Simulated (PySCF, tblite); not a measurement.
**C₅H₁₀AlFO: geometry, infrared bands and NMR shifts**

Aim: predict the infrared bands and NMR shifts of C₅H₁₀AlFO (`C=C/C=C/[O+]([AlH3-])CF`).

The runs use tblite 0.8.0 and PySCF 2.14.0, with density-fitted response routines of our own; the level of theory stands in each step. All values are computed, except where a source is named. Atoms are numbered from 0 throughout.

### Step 1. Starting geometry

18 atoms, charge 0, multiplicity 1; geometry from: force field or distance geometry start.

Bonds of the start (Å): C0–C1 1.33, C1–C2 1.46, C2–C3 1.34, C3–O4 1.41, O4–Al5 1.88, O4–C6 1.45, C6–F7 1.38, C0–H8 1.08, C0–H9 1.07, C1–H10 1.09, C2–H11 1.09, C3–H12 1.10, Al5–H13 1.59, Al5–H14 1.61, Al5–H15 1.60, C6–H16 1.11, C6–H17 1.11.

### Step 2. Relaxing the molecule with GFN2-xTB

The job: settings as JSON, then the geometry in Å.

```
{"job": {"kind": "relax", "xc": "GFN2-xTB", "basis": "xTB"}, "charge": 0, "multiplicity": 1}
C      3.308300     1.489100    -0.396700
C      2.327100     0.931100     0.310300
C      1.076200     0.501700    -0.302000
C      0.095800    -0.056600     0.415800
O     -1.139300    -0.491800    -0.106500
Al    -2.367700    -1.267700     1.091500
C     -1.452000    -0.338900    -1.515000
F     -2.706100    -0.819500    -1.822000
H      3.191300     1.656200    -1.458800
H      4.217200     1.792900     0.088600
H      2.483500     0.775600     1.380700
H      0.936400     0.663300    -1.365900
H      0.272000    -0.200500     1.496000
H     -3.709100    -1.704500     0.359200
H     -2.714700    -0.200800     2.240400
H     -1.697000    -2.553500     1.773300
H     -1.418300     0.736100    -1.785800
H     -0.712500    -0.905700    -2.121500
```

Launch:

```sh
OMP_NUM_THREADS=1 python probes_run.py task.json out
```

One launch serves the whole session: the jobs run in the order shown.

What it wrote:

```text
step      E/eV     max force
  0    -697.07037    2.454
  1    -697.23404    1.889
  2    -697.50455    1.197
  3    -697.57173    0.686
  4    -697.61185    0.384
  5    -697.63962    0.356
  6    -697.65672    0.322
  7    -697.66906    0.257
  8    -697.67693    0.217
  9    -697.68381    0.209
 10    -697.69182    0.241
 11    -697.70319    0.302
 12    -697.71342    0.224
 13    -697.72316    0.289
 14    -697.73222    0.293
 15    -697.73937    0.249
 16    -697.74424    0.163
 17    -697.74801    0.142
 18    -697.75157    0.164
 19    -697.75518    0.167
 20    -697.75809    0.123
 21    -697.76007    0.105
 22    -697.76186    0.121
 23    -697.76418    0.187
 24    -697.76744    0.225
 25    -697.77155    0.202
 26    -697.77552    0.160
 27    -697.77832    0.127
 28    -697.77990    0.087
 29    -697.78103    0.095
 30    -697.78235    0.093
 31    -697.78390    0.091
 32    -697.78532    0.094
 33    -697.78626    0.067
 34    -697.78688    0.074
 35    -697.78741    0.067
 36    -697.78800    0.055
 37    -697.78861    0.061
 38    -697.78929    0.084
 39    -697.79018    0.100
 40    -697.79137    0.093
 41    -697.79253    0.087
 42    -697.79325    0.056
 43    -697.79362    0.040
 44    -697.79389    0.038
 45    -697.79417    0.045
 46    -697.79442    0.036
 47    -697.79461    0.028
 48    -697.79477    0.039
 49    -697.79495    0.041
 50    -697.79514    0.037
 51    -697.79531    0.046
 52    -697.79545    0.037
 53    -697.79560    0.035
 54    -697.79578    0.038
 55    -697.79600    0.046
 56    -697.79623    0.046
 57    -697.79642    0.029
 58    -697.79654    0.023
 59    -697.79662    0.022
 60    -697.79667    0.024
 61    -697.79670    0.016
 62    -697.79673    0.011
 63    -697.79675    0.008
```

Along the way: (not every step is listed)

```csv
step,energy from step 0 (eV),largest force (eV/Å)
0,0.0000,2.4540
1,-0.1637,1.8893
2,-0.4342,1.1973
3,-0.5014,0.6862
4,-0.5415,0.3837
5,-0.5693,0.3559
6,-0.5863,0.3216
7,-0.5987,0.2570
8,-0.6066,0.2168
13,-0.6528,0.2889
18,-0.6812,0.1642
23,-0.6938,0.1870
28,-0.7095,0.0874
33,-0.7159,0.0666
38,-0.7189,0.0837
43,-0.7233,0.0401
48,-0.7244,0.0385
53,-0.7252,0.0346
58,-0.7262,0.0234
59,-0.7262,0.0218
60,-0.7263,0.0241
61,-0.7263,0.0161
62,-0.7264,0.0108
63,-0.7264,0.0081
```

Distances of close pairs at the start and the end, largest changes first:

```csv
bond,before (Å),after (Å),change (Å)
O4–Al5,1.883,1.956,+0.073
O4–C6,1.451,1.393,-0.058
C3–O4,1.410,1.373,-0.037
Al5–H13,1.589,1.553,-0.036
C6–F7,1.378,1.342,-0.036
Al5–H14,1.606,1.584,-0.022
C3–H12,1.104,1.084,-0.019
Al5–H15,1.602,1.584,-0.019
```

The final coordinates are the input of the step that follows.

### Step 3. Infrared spectrum with GFN2-xTB

The job: settings as JSON, then the geometry in Å.

```
{"job": {"kind": "ir", "xc": "GFN2-xTB", "basis": "xTB"}, "charge": 0, "multiplicity": 1}
C      3.222072     1.432718    -0.280910
C      2.193833     0.863451     0.338133
C      0.975501     0.471258    -0.339255
C     -0.036479    -0.096874     0.310678
O     -1.238659    -0.514017    -0.205434
Al    -2.282516    -1.264356     1.268997
C     -1.448016    -0.327892    -1.569696
F     -2.672221    -0.795671    -1.858509
H      3.204430     1.637559    -1.338883
H      4.115413     1.713964     0.247549
H      2.231497     0.665851     1.399608
H      0.940484     0.669876    -1.401668
H     -0.012731    -0.300412     1.375539
H     -3.597608    -1.695607     0.563379
H     -2.257308     0.065805     2.128597
H     -1.200870    -2.360031     1.641143
H     -1.426325     0.742706    -1.832191
H     -0.719256    -0.902011    -2.165370
```

What it wrote:

```text
mode    cm-1     km/mol
  1      33.3      1.36
  2      62.5      4.55
  3     100.2      2.02
  4     135.2      4.05
  5     137.8      1.18
  6     164.2      3.72
  7     182.8      5.13
  8     229.3      8.19
  9     303.0      0.26
 10     337.7      1.05
 11     376.8     17.85
 12     472.9      1.53
 13     497.8      0.22
 14     528.6     41.95
 15     632.3      9.48
 16     634.8      2.69
 17     749.8      6.28
 18     769.2    439.89
 19     784.0    214.87
 20     808.1    722.43
 21     889.8     21.49
 22     944.7      2.67
 23     951.1      7.31
 24    1006.7     74.40
 25    1021.8     36.33
 26    1079.1     20.47
 27    1109.8    192.47
 28    1130.9    209.80
 29    1178.3     12.95
 30    1209.2      0.80
 31    1227.4      6.18
 32    1256.1     23.36
 33    1296.3      5.04
 34    1327.2      4.51
 35    1407.5      3.89
 36    1448.2      1.06
 37    1604.7    446.64
 38    1618.6    120.59
 39    1667.6      4.70
 40    1673.8    145.97
 41    1752.1    329.79
 42    2869.8     20.95
 43    2881.2     16.08
 44    3022.4      0.79
 45    3069.5     10.49
 46    3083.6     29.07
 47    3104.1     24.06
 48    3143.7     26.18
```

The strongest bands and the atoms that carry them (share of the mass-weighted mode):

```csv
cm⁻¹,km/mol,atoms
769,439.9,"H14 41 %, H15 41 %, H13 11 %"
784,214.9,"H13 53 %, H14 20 %, H15 19 %"
808,722.4,"H15 39 %, H14 38 %, H13 16 %"
1110,192.5,"C6 51 %, F7 35 %"
1131,209.8,"O4 45 %, C3 26 %, C6 12 %"
1605,446.6,"H15 48 %, H14 47 %"
1674,146.0,"C2 46 %, C3 45 %"
1752,329.8,H13 96 %
```

### Step 4. Nuclear shieldings: PBE0/pcSseg-1

Settings changed since step 3:

```diff
@@ -1,2 +1,2 @@
-{"job": {"kind": "ir", "xc": "GFN2-xTB", "basis": "xTB"}, "charge": 0, "multiplicity": 1}
+{"job": {"kind": "nmr", "xc": "PBE0", "basis": "pcSseg-1"}, "charge": 0, "multiplicity": 1}
 C      3.222072     1.432718    -0.280910
```

Method: GIAO PBE0/pcSseg-1 NMR shielding, non-relativistic, gas phase.

What it wrote:

```text
coarse grid: 15432 points
cycle   1  E = -613.2277566526  dE =  1.019e+00  |g| = 6.483e-01  |ddm| = 3.737e+00
cycle   2  E = -613.1700170816  dE =  5.774e-02  |g| = 8.723e-01  |ddm| = 9.812e-01
cycle   3  E = -613.3103290433  dE = -1.403e-01  |g| = 1.168e-01  |ddm| = 6.075e-01
cycle   4  E = -613.3126244717  dE = -2.295e-03  |g| = 6.308e-02  |ddm| = 1.417e-01
cycle   5  E = -613.3134943568  dE = -8.699e-04  |g| = 1.441e-02  |ddm| = 5.749e-02
cycle   6  E = -613.3135369397  dE = -4.258e-05  |g| = 3.505e-03  |ddm| = 1.310e-02
cycle   7  E = -613.3135399534  dE = -3.014e-06  |g| = 6.924e-04  |ddm| = 3.726e-03
final grid: 144464 points
cycle   8  E = -613.3782217691  dE = -4.534e-05  |g| = 1.137e-02  |ddm| = 3.768e-02
cycle   9  E = -613.3781958445  dE =  2.592e-05  |g| = 1.649e-02  |ddm| = 1.663e-02
cycle  10  E = -613.3782460822  dE = -5.024e-05  |g| = 2.166e-03  |ddm| = 1.088e-02
cycle  11  E = -613.3782471876  dE = -1.105e-06  |g| = 4.129e-04  |ddm| = 1.992e-03
cycle  12  E = -613.3782472184  dE = -3.082e-08  |g| = 1.585e-04  |ddm| = 4.050e-04
cycle  13  E = -613.3782472236  dE = -5.225e-09  |g| = 4.130e-05  |ddm| = 1.427e-04
cycle  14  E = -613.3782472240  dE = -3.727e-10  |g| = 1.760e-05  |ddm| = 4.974e-05
converged SCF energy = -613.3782472240

GIAO shielding tensors (ppm)
atom      isotropic    diamagn.    paramagn.     s11        s22        s33       span
  0 C       60.187     252.743    -192.556    -50.554     69.374    161.740    212.295
  1 C       47.782     253.687    -205.904    -66.531     51.373    158.506    225.037
  2 C       71.528     259.476    -187.949     -4.957     67.775    151.765    156.722
  3 C       34.926     257.466    -222.540    -56.084     65.824     95.038    151.122
  4 O      229.163     405.362    -176.199    166.926    222.901    297.663    130.738
  5 Al     405.713     795.531    -389.818    385.295    412.344    419.499     34.203
  6 C       82.694     241.387    -158.692     65.396     76.680    106.007     40.610
  7 F      360.174     468.285    -108.110    279.254    334.832    466.437    187.183
  8 H       26.090      30.773      -4.684     22.839     25.341     30.088      7.250
  9 H       26.125      27.426      -1.301     23.507     25.257     29.610      6.103
 10 H       25.226      31.228      -6.002     23.394     23.545     28.738      5.345
 11 H       26.391      35.760      -9.368     23.571     24.150     31.453      7.882
 12 H       24.012      33.815      -9.803     19.475     22.989     29.572     10.096
 13 H       27.343      29.956      -2.613     23.392     27.449     31.188      7.796
 14 H       27.256      30.072      -2.815     24.205     26.385     31.179      6.974
 15 H       27.256      30.050      -2.794     24.201     26.392     31.175      6.974
 16 H       25.759      29.456      -3.697     21.399     27.019     28.860      7.461
 17 H       25.758      29.401      -3.643     21.401     27.001     28.870      7.469
```

Run time: 33 s. Hardware: 1 thread of Arm Neoverse V2, shared host; peak memory 0.85 GiB.

The references, computed at this level on geometries of the same kind, shield at (ppm): ¹H TMS 31.72, ¹³C TMS 186.9, ¹⁹F CFCl3 170.9, ¹⁷O H2O 336.1, ²⁷Al AlH4- 490.0. Their shielding less the atom's gives the shift. The references are single molecules in the gas phase, so shifts against H2O, NH3, PH3, H3PO4 or CFCl3 are not on the usual liquid scales and can be off by tens of ppm. Shifts against hydride references such as AlH4− lie on their own scale. Atoms listed in one row are averaged.

```csv
atoms,environment,σ (ppm),δ (ppm)
C3,alkene CH,34.9,152.0
C1,alkene CH,47.8,139.1
C0,terminal =CH2 carbon,60.2,126.7
C2,alkene CH,71.5,115.4
C6,sp3 CH2 bonded to F and O,82.7,104.2
H12,hydrogen on an alkene CH,24.01,7.70
H10,hydrogen on an alkene CH,25.23,6.49
"H16, H17",hydrogen on an sp3 CH2 bonded to F and O,25.76,5.96
H8,hydrogen on a terminal =CH2 carbon,26.09,5.63
H9,hydrogen on a terminal =CH2 carbon,26.12,5.59
H11,hydrogen on an alkene CH,26.39,5.33
"H13, H14, H15",hydrogen on an aluminium bonded to O,27.29,4.43
O4,donor oxygen of a Lewis adduct,229.2,106.9
Al5,"aluminium bonded to O, 3 H",405.7,84.3
F7,fluorine on an sp3 carbon,360.2,-189.2
```

Charges from the same density, by scheme (e):

```csv
atoms,Mulliken,IAO,Hirshfeld,ESP fit
C0,-0.14,-0.31,-0.09,-0.46
C1,-0.18,-0.13,-0.04,-0.06
C2,-0.24,-0.20,-0.06,-0.15
C3,0.27,0.05,0.05,-0.18
O4,-0.62,-0.28,-0.02,-0.01
Al5,0.69,0.48,0.30,0.73
C6,0.42,0.24,0.13,0.15
F7,-0.28,-0.26,-0.07,-0.19
```

Mayer bond orders: C0–C1 1.91, C1–C2 1.10, C2–C3 1.81, C3–O4 0.79, O4–Al5 0.23, O4–C6 0.84, C6–F7 0.98.

### Step 5. Outcome

```
                                                              quantity                                         value
                             strongest single infrared mode (GFN2-xTB)                          808 cm⁻¹, 722 km/mol
                                          zero-point energy (GFN2-xTB)                                 79.9 kcal/mol
                                ¹³C shifts against TMS (PBE0/pcSseg-1)         152.0, 139.1, 126.7, 115.4, 104.2 ppm
¹H shifts against TMS (PBE0/pcSseg-1, means over atoms taken as alike)  7.70, 6.49, 5.96, 5.63, 5.59, 5.33, 4.43 ppm
                                ¹⁷O shifts against H2O (PBE0/pcSseg-1)                                     106.9 ppm
                             ²⁷Al shifts against AlH4- (PBE0/pcSseg-1)                                      84.3 ppm
                              ¹⁹F shifts against CFCl3 (PBE0/pcSseg-1)                                    -189.2 ppm
```

What this shows: The optimisation took 63 steps and gained 0.726 eV; among the close pairs (by a distance rule), O4–Al5 changed most, from 1.883 to 1.956 Å. No mode is imaginary among the 48: a minimum at this level. The strongest single mode, at 808 cm⁻¹, moves mainly H15 and H14. GFN2-xTB is a fitted tight-binding method: band positions and strengths are rough. Its intensities can rank the bands wrongly. At PBE0/pcSseg-1: The largest span, 225 ppm, is at C1, where the paramagnetic term is -206 ppm.
